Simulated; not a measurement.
# YZn6 (element-swapped structure): how the settings move a single-point run

Question: which choices in the input matter for YZn6 (element-swapped structure)?

Program: an electronic-structure code. Level of theory: reference: DFT r2SCAN, plane waves, PAW, scalar-relativistic, no spin polarisation. These are calculated values, not measurements.

## (1) The system as given

It takes space group Pm-3m (No. 221, cubic). The conventional cell has a = 4.922 Å, b = 4.922 Å, c = 4.922 Å, α = 90.00°, β = 90.00°, γ = 90.00°. Y (site symmetry m-3m) is surrounded by 24 Zn at 3.62 Å. Around Zn (site symmetry 4mm) lie 5 Zn at 2.01 to 2.06 Å.

Structure file:

```xyz
7
Lattice="4.9222 0.0000 0.0000 0.0000 4.9222 0.0000 0.0000 0.0000 4.9222" Properties=species:S:1:pos:R:3 pbc="T T T"
Y     0.0000    0.0000    0.0000
Zn    1.0056    2.4611    2.4611
Zn    2.4611    1.0056    2.4611
Zn    3.9166    2.4611    2.4611
Zn    2.4611    3.9166    2.4611
Zn    2.4611    2.4611    1.0056
Zn    2.4611    2.4611    3.9166
```

## (2) Baseline

The input, input.yaml:

```yaml
crystal:
  lattice:
    - [4.922231, 0.0, 0.0]
    - [0.0, 4.922231, 0.0]
    - [0.0, 0.0, 4.922231]
  atoms:
    - { symbol: "Y", position: [0.0, 0.0, 0.0] }
    - { symbol: Zn, position: [0.2043, 0.5, 0.5] }
    - { symbol: Zn, position: [0.5, 0.2043, 0.5] }
    - { symbol: Zn, position: [0.7957, 0.5, 0.5] }
    - { symbol: Zn, position: [0.5, 0.7957, 0.5] }
    - { symbol: Zn, position: [0.5, 0.5, 0.2043] }
    - { symbol: Zn, position: [0.5, 0.5, 0.7957] }
  symmetry: { tolerance: 0.0003 }
kpoints:
  mp_grid: { grid: [4, 4, 4], shift: [0, 0, 0] }
magnetization:
  spin_polarized: false
scf:
  occupations: { method: fermi_dirac, width: 0.0413 }
hamiltonian:
  pseudopotentials: { kind: paw }
  xc: r2scan
basis:
  ecutwfc: 500
output:
  forces: true
  stress: true
  eigenvalues: true
```

On the command line:

```
> dft run input.yaml --threads 1 --pin off --max-ram 2560MiB --backend cpu --events-out ev --progress --plain --runs-dir out
```

The log of the run, cut to the lines that bear on the results:

```text
Warning: RAYON_NUM_THREADS=1 ignored (pool sized by the plan → 1); use --threads N
[...]
Pseudopotentials: kind: paw
Pseudopotential: Y, paw, valence charge 11, recommended cutoff 500 eV (meta_gga), Y.paw
Pseudopotential: Zn, paw, valence charge 12, recommended cutoff 500 eV (meta_gga), Zn.paw
Functional definition: r2SCAN
[...]
Crystal: 7 atoms, lattice volume = 119.258 Å³
Basis set: ecut = 500 eV, 2969 PW (Γ), exchange–correlation on 144×144×144 points (64 copies of the dense FFT grid, shifted against one another)
Bands: 50, of which v1, the nominal top of the filled ones, is band 42 counted from 1 (41 counted from 0)
Symmetry: 48 space group operations
Space group: Pm-3m (ITA 221), of the structure as read, at distance tolerance 1.5e-3 Å
k-points: 10 of 64
[...]
SCF iter   1: F=—  HF=-23801.564925 eV  |F-HF|=—  |Δ(HF+E_count)|=         —  Δρ=1.59e-2  dr2=1.44e-1  dr2_τ=7.43e-2  ethr=1.77e-3  ⟨swp⟩=8.0  Hψ=2278  notcnv=0  defer=2
[...]
SCF iter   8: F=-23801.627190 eV  HF=-23801.627190 eV  |F-HF|=6.89e-9  |Δ(HF+E_count)|=   1.43e-7  Δρ=2.70e-6  dr2=1.12e-8  dr2_τ=2.01e-10  ethr=1.20e-10  ⟨swp⟩=7.3  Hψ=2074  notcnv=0
[...]
SCF converged after 8 iterations
Free energy (F): -23801.627190 eV
[...]
E sigma→0 (E₀):  -23801.618966 eV
Entropy (-TS):   -0.016447 eV (-2.350 meV/atom)
Fermi energy:    11.202406 eV
[...]
--- Forces (eV/Å), atoms counted from 1 ---
  atom   1  Y     -0.00000000     0.00000000     0.00000000
  atom   2  Zn    -7.68329813    -0.00000000     0.00000000
  atom   3  Zn     0.00000000    -7.68329813     0.00000000
  atom   4  Zn     7.68329813     0.00000000     0.00000000
  atom   5  Zn    -0.00000000     7.68329813     0.00000000
  atom   6  Zn    -0.00000000     0.00000000    -7.68329813
  atom   7  Zn    -0.00000000     0.00000000     7.68329813
[...]
--- Stress (GPa, compression-positive) ---
       53.069559       0.000000       0.000000
        0.000000      53.069559       0.000000
       -0.000000       0.000000      53.069559
  P = ⅓ Tr σ = 53.0696 GPa (530.696 kbar)
--- Band table (eV; the first three rows and the last of 10) ---
[...]
```

It took 9 s on 1 thread of Intel Xeon Platinum 8259CL at 2.50GHz (Skylake/Cascade Lake), shared host; peak memory 0.65 GiB.

## (3) Variant: occupations.method gaussian, occupations.width 0.005, chi_scale 0.1

input.yaml: that of step 2 with these lines changed.

```diff
@@ -19,3 +19,4 @@
 scf:
-  occupations: { method: fermi_dirac, width: 0.0413 }
+  occupations: { method: gaussian, width: 0.005 }
+  initial_density: { chi_scale: 0.1 }
 hamiltonian:
```

On the command line:

```
> dft run input.yaml --threads 1 --pin off --max-ram 2560MiB --backend cpu --events-out ev --progress --plain --runs-dir out
```

The log of the run, cut to the lines that bear on the results:

```text
Warning: RAYON_NUM_THREADS=1 ignored (pool sized by the plan → 1); use --threads N
[...]
[... 4 set-up lines as earlier in the session ...]
[...]
Crystal: 7 atoms, lattice volume = 119.258 Å³
Basis set: ecut = 500 eV, 2969 PW (Γ), exchange–correlation on 144×144×144 points (64 copies of the dense FFT grid, shifted against one another)
Bands: 50, of which v1, the nominal top of the filled ones, is band 42 counted from 1 (41 counted from 0)
[... 2 set-up lines as earlier in the session ...]
k-points: 10 of 64
[...]
SCF converged after 9 iterations
Free energy (F): -23801.619352 eV
[...]
E sigma→0 (E₀):  -23801.619292 eV
Entropy (-TS):   -0.000121 eV (-0.017 meV/atom)
Fermi energy:    11.153348 eV
[...]
--- Forces (eV/Å), atoms counted from 1 ---
  atom   1  Y     -0.00000000     0.00000000     0.00000000
  atom   2  Zn    -7.68533482    -0.00000000     0.00000000
  atom   3  Zn     0.00000000    -7.68533482     0.00000000
  atom   4  Zn     7.68533482     0.00000000     0.00000000
  atom   5  Zn    -0.00000000     7.68533482     0.00000000
  atom   6  Zn    -0.00000000    -0.00000000    -7.68533482
  atom   7  Zn    -0.00000000    -0.00000000     7.68533482
[...]
--- Stress (GPa, compression-positive) ---
       53.065845      -0.000000      -0.000000
       -0.000000      53.065845       0.000000
       -0.000000       0.000000      53.065845
  P = ⅓ Tr σ = 53.0658 GPa (530.658 kbar)
--- Band table (eV; the first three rows and the last of 10) ---
[...]
```

Run time: 9.7 s. Hardware: 1 thread of Intel Xeon Platinum 8259CL at 2.50GHz (Skylake/Cascade Lake), shared host; peak memory 0.63 GiB.

Changing the smearing and start leaves the energy as it was (0.0 meV/atom). Cost: 9 SCF cycles against 8.

## (4) Changed: ecutwfc 800 eV

input.yaml: that of step 2 with these lines changed.

```diff
@@ -24,3 +24,3 @@
 basis:
-  ecutwfc: 500
+  ecutwfc: "800 eV"
 output:
@@ -29 +29,5 @@
   eigenvalues: true
+  write_density: true
+  write_potential: true
+  elf: true
+  volumetric_format: npy
```

On the command line:

```
> dft run input.yaml --threads 1 --pin off --max-ram 2560MiB --backend cpu --events-out ev --progress --plain --runs-dir out
```

The log of the run, cut to the lines that bear on the results:

```text
Warning: RAYON_NUM_THREADS=1 ignored (pool sized by the plan → 1); use --threads N
[...]
[... 4 set-up lines as earlier in the session ...]
[...]
Crystal: 7 atoms, lattice volume = 119.258 Å³
Basis set: ecut = 800 eV, 6043 PW (Γ), exchange–correlation on 192×192×192 points (64 copies of the dense FFT grid, shifted against one another)
Bands: 50, of which v1, the nominal top of the filled ones, is band 42 counted from 1 (41 counted from 0)
[... 2 set-up lines as earlier in the session ...]
k-points: 10 of 64
[...]
SCF converged after 8 iterations
Free energy (F): -23801.634168 eV
[...]
E sigma→0 (E₀):  -23801.625946 eV
Entropy (-TS):   -0.016443 eV (-2.349 meV/atom)
Fermi energy:    11.202096 eV
[...]
--- Forces (eV/Å), atoms counted from 1 ---
  atom   1  Y     -0.00000000     0.00000000     0.00000000
  atom   2  Zn    -7.68265447    -0.00000000     0.00000000
  atom   3  Zn     0.00000000    -7.68265447     0.00000000
  atom   4  Zn     7.68265447     0.00000000     0.00000000
  atom   5  Zn    -0.00000000     7.68265447    -0.00000000
  atom   6  Zn     0.00000000     0.00000000    -7.68265447
  atom   7  Zn     0.00000000     0.00000000     7.68265447
[...]
--- Stress (GPa, compression-positive) ---
       53.061298       0.000000       0.000000
       -0.000000      53.061298       0.000000
        0.000000       0.000000      53.061298
  P = ⅓ Tr σ = 53.0613 GPa (530.613 kbar)
--- Band table (eV; the first three rows and the last of 10) ---
[...]
```

Run time: 20 s. Hardware: 1 thread of Intel Xeon Platinum 8259CL at 2.50GHz (Skylake/Cascade Lake), shared host; peak memory 1 GiB.

Changing the cutoff moves the energy by -1.0 meV/atom. More plane waves (800 against 500 eV) lower the energy, so the reference carries about that much basis error.

## (5) Changed: eigensolver.kind davidson, ecutwfc 500 eV

input.yaml: that of step 2 with these lines changed.

```diff
@@ -20,2 +20,3 @@
   occupations: { method: fermi_dirac, width: 0.0413 }
+  eigensolver: { kind: davidson }
 hamiltonian:
@@ -24,3 +25,3 @@
 basis:
-  ecutwfc: 500
+  ecutwfc: "500 eV"
 output:
```

On the command line:

```
> dft run input.yaml --threads 1 --pin off --max-ram 2560MiB --backend cpu --events-out ev --progress --plain --runs-dir out
```

The log of the run, cut to the lines that bear on the results:

```text
Warning: RAYON_NUM_THREADS=1 ignored (pool sized by the plan → 1); use --threads N
[...]
[... 4 set-up lines as earlier in the session ...]
[...]
Crystal: 7 atoms, lattice volume = 119.258 Å³
Basis set: ecut = 500 eV, 2969 PW (Γ), exchange–correlation on 144×144×144 points (64 copies of the dense FFT grid, shifted against one another)
Bands: 50, of which v1, the nominal top of the filled ones, is band 42 counted from 1 (41 counted from 0)
[... 2 set-up lines as earlier in the session ...]
k-points: 10 of 64
[...]
SCF converged after 8 iterations
Free energy (F): -23801.627190 eV
[...]
E sigma→0 (E₀):  -23801.618966 eV
Entropy (-TS):   -0.016447 eV (-2.350 meV/atom)
Fermi energy:    11.202389 eV
[...]
--- Forces (eV/Å), atoms counted from 1 ---
  atom   1  Y     -0.00000000    -0.00000000     0.00000000
  atom   2  Zn    -7.68331258    -0.00000000    -0.00000000
  atom   3  Zn     0.00000000    -7.68331258     0.00000000
  atom   4  Zn     7.68331258     0.00000000     0.00000000
  atom   5  Zn    -0.00000000     7.68331258    -0.00000000
  atom   6  Zn     0.00000000    -0.00000000    -7.68331258
  atom   7  Zn     0.00000000    -0.00000000     7.68331258
[...]
--- Stress (GPa, compression-positive) ---
       53.069791       0.000000       0.000000
       -0.000000      53.069791       0.000000
       -0.000000       0.000000      53.069791
  P = ⅓ Tr σ = 53.0698 GPa (530.698 kbar)
--- Band table (eV; the first three rows and the last of 10) ---
[...]
```

It took 13 s on 1 thread of Intel Xeon Platinum 8259CL at 2.50GHz (Skylake/Cascade Lake), shared host; peak memory 0.66 GiB.

Energy and cycle count are those of the reference, so the change (solver) left the result and the number of cycles as they were. Cost: 13 s against 9 s.

## (6) Variant: lower_state_search off

input.yaml: that of step 2 with these lines changed.

```diff
@@ -20,2 +20,3 @@
   occupations: { method: fermi_dirac, width: 0.0413 }
+  lower_state_search: "off"
 hamiltonian:
@@ -29 +30,5 @@
   eigenvalues: true
+  write_density: true
+  write_potential: true
+  elf: true
+  volumetric_format: npy
```

On the command line:

```
> dft run input.yaml --threads 1 --pin off --max-ram 2560MiB --backend cpu --events-out ev --progress --plain --runs-dir out
```

The log of the run, cut to the lines that bear on the results:

```text
Warning: RAYON_NUM_THREADS=1 ignored (pool sized by the plan → 1); use --threads N
[...]
[... 4 set-up lines as earlier in the session ...]
[...]
Crystal: 7 atoms, lattice volume = 119.258 Å³
Basis set: ecut = 500 eV, 2969 PW (Γ), exchange–correlation on 144×144×144 points (64 copies of the dense FFT grid, shifted against one another)
Bands: 50, of which v1, the nominal top of the filled ones, is band 42 counted from 1 (41 counted from 0)
[... 2 set-up lines as earlier in the session ...]
k-points: 10 of 64
[...]
SCF converged after 8 iterations
Free energy (F): -23801.627190 eV
[...]
E sigma→0 (E₀):  -23801.618966 eV
Entropy (-TS):   -0.016447 eV (-2.350 meV/atom)
Fermi energy:    11.202406 eV
[...]
--- Forces (eV/Å), atoms counted from 1 ---
  atom   1  Y     -0.00000000     0.00000000    -0.00000000
  atom   2  Zn    -7.68329809    -0.00000000     0.00000000
  atom   3  Zn     0.00000000    -7.68329809     0.00000000
  atom   4  Zn     7.68329809     0.00000000     0.00000000
  atom   5  Zn    -0.00000000     7.68329809     0.00000000
  atom   6  Zn     0.00000000     0.00000000    -7.68329809
  atom   7  Zn     0.00000000     0.00000000     7.68329809
[...]
--- Stress (GPa, compression-positive) ---
       53.069559       0.000000      -0.000000
       -0.000000      53.069559       0.000000
        0.000000       0.000000      53.069559
  P = ⅓ Tr σ = 53.0696 GPa (530.696 kbar)
--- Band table (eV; the first three rows and the last of 10) ---
[...]
```

Wall time 12 s (1 thread of Intel Xeon Platinum 8259CL at 2.50GHz (Skylake/Cascade Lake), shared host); peak memory 0.65 GiB.

The changed input (search for lower states) leaves the energy the same to the digits printed.

## (7) Comparison

```csv
run,ending,energy change,pressure (GPa),gap (eV),force (eV/Å),cycles,time
reference,converged,0,53.1,0.00,7.68,8,9 s
"1: occupations.method gaussian, occupations.width 0.005, chi_scale 0.1",converged,0.0 meV/atom (σ→0),53.1,0.00,7.69,9,9.7 s
2: ecutwfc 800 eV,converged,-1.0 meV/atom,53.1,0.00,7.68,8,20 s
"3: eigensolver.kind davidson, ecutwfc 500 eV",converged,0.0 meV/atom,53.1,0.00,7.68,8,13 s
4: lower_state_search off,converged,0.0 meV/atom,53.1,0.00,7.68,8,12 s
```

Times don't compare one to one where runs were asked for different outputs or read a saved state (see the inputs); cycles may leave out searches for a lower state.

Residual by cycle in the longest SCF loop of each run; runs are numbered as in the table. The quantity is the density residual dr2, in eV.

```csv
cycle,reference,run 1,run 2,run 3,run 4
1,0.144,4.59,0.143,0.141,0.144
2,0.0138,0.294,0.014,0.0145,0.0138
3,0.00843,0.281,0.00872,0.00865,0.00843
4,5.2e-4,0.0227,5.7e-4,4.6e-4,5.2e-4
5,5.1e-5,0.00104,5.6e-5,7.2e-5,5.1e-5
6,3.3e-6,6.4e-5,3.2e-6,3.7e-6,3.3e-6
7,2.2e-7,4.3e-6,2.5e-7,6.8e-7,2.2e-7
8,1.1e-8,2.4e-7,1.4e-8,5.1e-8,1.1e-8
9,-,2.9e-8,-,-,-
```

**Reading.** The structure is not at rest: the sound run finds 53 GPa, so these are no properties of the relaxed crystal. 

The reference is no final answer either: it is run without spin, though an odd electron count or open d shells could carry moments; its mesh is coarse for a cell with so small a gap or none; the structure is made up and not relaxed.
